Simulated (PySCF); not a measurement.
# [TlCl4]−: forces at shaken geometries

Aim: move all atoms of relaxed [TlCl4]− at random and read energies and forces. The structure is generated, not taken from experiment.

Method: B3LYP, Tl def2-SVP with ECP60, Cl def2-SVP; scalar-relativistic core potentials, no spin–orbit coupling; program: PySCF 2.14.0.

3 further runs of the same task are left out: 2 for a known fault of the program, 1 that didn't finish.

## Step 1: Starting geometry

5 atoms, charge -1, spin multiplicity 1.

Bond lengths: Tl1–Cl2 2.497 Å, Tl1–Cl3 2.497 Å, Tl1–Cl4 2.497 Å, Tl1–Cl5 2.497 Å. Angles: Cl2–Tl1–Cl3 110.0°, Cl2–Tl1–Cl4 108.4°, Cl2–Tl1–Cl5 110.0°, Cl3–Tl1–Cl4 110.0°, Cl3–Tl1–Cl5 108.4°, Cl4–Tl1–Cl5 110.0°.

Geometry (Å):

```xyz
5

Tl    0.0000    0.0000    0.0000
Cl    2.0253    0.0000    1.4599
Cl    0.0000    2.0253   -1.4599
Cl   -2.0253    0.0000    1.4599
Cl    0.0000   -2.0253   -1.4599
```

Formal oxidation states: Tl +3. An earlier session relaxed this geometry at B3LYP, Tl def2-SVP with ECP60, Cl def2-SVP (singlet, point group D2d).

Its energy there is -2013.095798 Eh.

## Step 2: Atoms moved at random, σ = 0.06 Å

Contents of run.py (the lines that set the calculation):

```python
mol = gto.M(atom='''
Tl     0.03992    -0.07870    -0.03830
Cl     2.04788     0.03465     1.45733
Cl     0.02430     2.04942    -1.41354
Cl    -2.08081     0.01652     1.43666
Cl    -0.03130    -2.02188    -1.44215''',
    basis={'Tl': 'def2-SVP', 'Cl': 'def2-SVP'},
    ecp={'Tl': 'def2-SVP'},
    charge=-1, spin=0)
mf = dft.RKS(mol, xc='B3LYP')
mf.grids.atom_grid = (50, 194)
mf = mf.density_fit()  # fitting sets: Tl def2-universal-JKFIT, Cl def2-universal-JKFIT
mf.conv_tol = 1e-08; mf.max_cycle = 55
mf.kernel(dm0)  # dm0: the density of the relaxed state
```

Launch:

```bash
$ OMP_NUM_THREADS=2 python run.py
```

The program printed:

```text
init E= -2013.09137580416
  HOMO = -0.148409463161407  LUMO = 0.0244229589019014  gap/eV = 4.70301
cycle= 1 E= -2013.09061664917  delta_E= 0.000759  |g|= 0.0668  |ddm|= 0.227
  HOMO = -0.1224908195023  LUMO = 0.0287366053840543  gap/eV = 4.11511
cycle= 2 E= -2013.08923758678  delta_E= 0.00138  |g|= 0.0985  |ddm|= 0.28
  HOMO = -0.135806271237076  LUMO = 0.0285477860817522  gap/eV = 4.47230
cycle= 3 E= -2013.09244617431  delta_E= -0.00321  |g|= 0.00681  |ddm|= 0.149
  HOMO = -0.13610279396835  LUMO = 0.0281733465407399  gap/eV = 4.47018
cycle= 4 E= -2013.09245842568  delta_E= -1.23e-05  |g|= 0.00301  |ddm|= 0.0116
  HOMO = -0.136574854084542  LUMO = 0.0282937489703485  gap/eV = 4.48630
cycle= 5 E= -2013.09246144792  delta_E= -3.02e-06  |g|= 0.000674  |ddm|= 0.00519
  HOMO = -0.136595452185969  LUMO = 0.0282854884756816  gap/eV = 4.48664
cycle= 6 E= -2013.09246160237  delta_E= -1.54e-07  |g|= 0.000129  |ddm|= 0.00124
  HOMO = -0.136597377285985  LUMO = 0.0282878497261905  gap/eV = 4.48676
cycle= 7 E= -2013.09246160909  delta_E= -6.72e-09  |g|= 1.95e-05  |ddm|= 0.000265
  HOMO = -0.136593524489868  LUMO = 0.028287323633748  gap/eV = 4.48664
Extra cycle  E= -2013.0924616091  delta_E= -1.32e-11  |g|= 2.01e-05  |ddm|= 5.94e-05
converged SCF energy = -2013.0924616091
```

Wall time 2.8 s (2 threads of Arm Neoverse V2, shared host).

Result: E = -2013.092462 Eh (+0.091 eV from the relaxed state), HOMO -3.72 eV, LUMO 0.77 eV, Mulliken charge on Tl1 +0.49 e, largest force component 1.215 eV/Å. 

```
atom      Fx      Fy  Fz (eV/Å)
 Tl1  -0.462   1.215      0.883
 Cl2  -0.079  -0.066     -0.064
 Cl3   0.013  -0.265      0.113
 Cl4   0.529  -0.051     -0.344
 Cl5   0.000  -0.833     -0.588
```

## Step 3: Atoms moved at random, σ = 0.03 Å

Contents of run.py (the lines that set the calculation):

```python
mol = gto.M(atom='''
Tl     0.01107    -0.04062     0.04117
Cl     1.99495     0.04342     1.45066
Cl    -0.00431     2.03878    -1.46219
Cl    -2.01219    -0.01499     1.43353
Cl     0.01047    -2.02660    -1.46317''',
    basis={'Tl': 'def2-SVP', 'Cl': 'def2-SVP'},
    ecp={'Tl': 'def2-SVP'},
    charge=-1, spin=0)
mf = dft.RKS(mol, xc='B3LYP')
mf.grids.atom_grid = (50, 194)
mf = mf.density_fit()  # fitting sets: Tl def2-universal-JKFIT, Cl def2-universal-JKFIT
mf.conv_tol = 1e-08; mf.max_cycle = 55
mf.kernel(dm0)  # dm0: the density of the relaxed state
```

Launch:

```bash
$ OMP_NUM_THREADS=2 python run.py
```

The program printed:

```text
init E= -2013.10413112015
  HOMO = -0.141800037002674  LUMO = 0.0367549760618004  gap/eV = 4.85873
cycle= 1 E= -2013.09322532926  delta_E= 0.0109  |g|= 0.0468  |ddm|= 0.157
  HOMO = -0.123860824278885  LUMO = 0.0329404744719639  gap/eV = 4.26678
cycle= 2 E= -2013.09244315581  delta_E= 0.000782  |g|= 0.0708  |ddm|= 0.203
  HOMO = -0.13640500357261  LUMO = 0.0338435703701379  gap/eV = 4.63270
cycle= 3 E= -2013.09412475859  delta_E= -0.00168  |g|= 0.00448  |ddm|= 0.11
  HOMO = -0.136704650363318  LUMO = 0.0339017617824666  gap/eV = 4.64244
cycle= 4 E= -2013.09413014889  delta_E= -5.39e-06  |g|= 0.00158  |ddm|= 0.00662
  HOMO = -0.136980241202587  LUMO = 0.0339716898236944  gap/eV = 4.65184
cycle= 5 E= -2013.09413096488  delta_E= -8.16e-07  |g|= 0.000442  |ddm|= 0.00273
  HOMO = -0.137029395876396  LUMO = 0.0339578007622592  gap/eV = 4.65280
cycle= 6 E= -2013.0941310296  delta_E= -6.47e-08  |g|= 7.77e-05  |ddm|= 0.000795
  HOMO = -0.137028360793394  LUMO = 0.0339634911891054  gap/eV = 4.65293
cycle= 7 E= -2013.09413103193  delta_E= -2.33e-09  |g|= 1.42e-05  |ddm|= 0.000157
  HOMO = -0.137024727996736  LUMO = 0.0339623555106883  gap/eV = 4.65280
Extra cycle  E= -2013.09413103193  delta_E= 6.37e-12  |g|= 1.55e-05  |ddm|= 4.4e-05
converged SCF energy = -2013.09413103193
```

It took 3.1 s on 2 threads of Arm Neoverse V2, shared host.

It gives: E = -2013.094131 Eh (+0.045 eV from the relaxed state), HOMO -3.73 eV, LUMO 0.92 eV, Mulliken charge on Tl1 +0.49 e, largest force component 0.857 eV/Å. 

```
atom      Fx      Fy  Fz (eV/Å)
 Tl1  -0.198   0.468     -0.857
 Cl2   0.512  -0.003      0.361
 Cl3   0.000  -0.402      0.278
 Cl4  -0.329  -0.014      0.233
 Cl5   0.015  -0.050     -0.014
```

## Step 4: Atoms moved at random, σ = 0.03 Å

Contents of run.py (the lines that set the calculation):

```python
mol = gto.M(atom='''
Tl    -0.02416    -0.03452     0.00198
Cl     2.01228    -0.02862     1.46956
Cl     0.00895     2.07505    -1.49544
Cl    -2.05337     0.00261     1.48330
Cl     0.05631    -2.01452    -1.45940''',
    basis={'Tl': 'def2-SVP', 'Cl': 'def2-SVP'},
    ecp={'Tl': 'def2-SVP'},
    charge=-1, spin=0)
mf = dft.RKS(mol, xc='B3LYP')
mf.grids.atom_grid = (50, 194)
mf = mf.density_fit()  # fitting sets: Tl def2-universal-JKFIT, Cl def2-universal-JKFIT
mf.conv_tol = 1e-08; mf.max_cycle = 55
mf.kernel(dm0)  # dm0: the density of the relaxed state
```

Launch:

```bash
$ OMP_NUM_THREADS=2 python run.py
```

The program printed:

```text
init E= -2013.08099784133
  HOMO = -0.150342033833712  LUMO = 0.016286713164682  gap/eV = 4.53420
cycle= 1 E= -2013.09346224939  delta_E= -0.0125  |g|= 0.0445  |ddm|= 0.148
  HOMO = -0.127992747835929  LUMO = 0.0255846846380052  gap/eV = 4.17905
cycle= 2 E= -2013.09281526934  delta_E= 0.000647  |g|= 0.0655  |ddm|= 0.186
  HOMO = -0.139540216528186  LUMO = 0.0241157428435841  gap/eV = 4.45331
cycle= 3 E= -2013.09425966985  delta_E= -0.00144  |g|= 0.00476  |ddm|= 0.102
  HOMO = -0.139913910115392  LUMO = 0.0236760543542189  gap/eV = 4.45151
cycle= 4 E= -2013.09426551172  delta_E= -5.84e-06  |g|= 0.0016  |ddm|= 0.00709
  HOMO = -0.140241428379796  LUMO = 0.0237159720535516  gap/eV = 4.46151
cycle= 5 E= -2013.0942663828  delta_E= -8.71e-07  |g|= 0.000475  |ddm|= 0.00289
  HOMO = -0.140246692790043  LUMO = 0.0237005217628337  gap/eV = 4.46123
cycle= 6 E= -2013.09426645648  delta_E= -7.37e-08  |g|= 7.23e-05  |ddm|= 0.000847
  HOMO = -0.140252981615518  LUMO = 0.0237016261992409  gap/eV = 4.46143
cycle= 7 E= -2013.09426645849  delta_E= -2.01e-09  |g|= 1.21e-05  |ddm|= 0.000146
  HOMO = -0.140249808812093  LUMO = 0.0237013412528668  gap/eV = 4.46134
Extra cycle  E= -2013.09426645849  delta_E= -9.09e-13  |g|= 1.37e-05  |ddm|= 3.96e-05
converged SCF energy = -2013.09426645849
```

Wall time 3.1 s (2 threads of Arm Neoverse V2, shared host).

It gives: E = -2013.094266 Eh (+0.042 eV from the relaxed state), HOMO -3.82 eV, LUMO 0.64 eV, Mulliken charge on Tl1 +0.49 e, largest force component 0.794 eV/Å. 

```
atom      Fx      Fy  Fz (eV/Å)
 Tl1   0.029   0.794     -0.034
 Cl2  -0.102   0.015     -0.054
 Cl3  -0.025  -0.555      0.396
 Cl4   0.129  -0.009     -0.127
 Cl5  -0.031  -0.245     -0.180
```

## Step 5: The displacements side by side

| σ (Å) | energy rise (eV) | harmonic estimate −½ F·u (eV) | largest force component (eV/Å) |
| --- | --- | --- | --- |
| 0.06 | 0.091 | 0.094 | 1.21 |
| 0.03 | 0.045 | 0.046 | 0.86 |
| 0.03 | 0.042 | 0.040 | 0.79 |

Every displacement raises the energy. For a harmonic well the rise equals −½ F·u; the two differ by at most 4 % here (a move with σ = 0.06 Å), from anharmonicity, the grid and the small forces left at the relaxed point. These are double-zeta-type bases without diffuse functions. Spin–orbit coupling is left out.
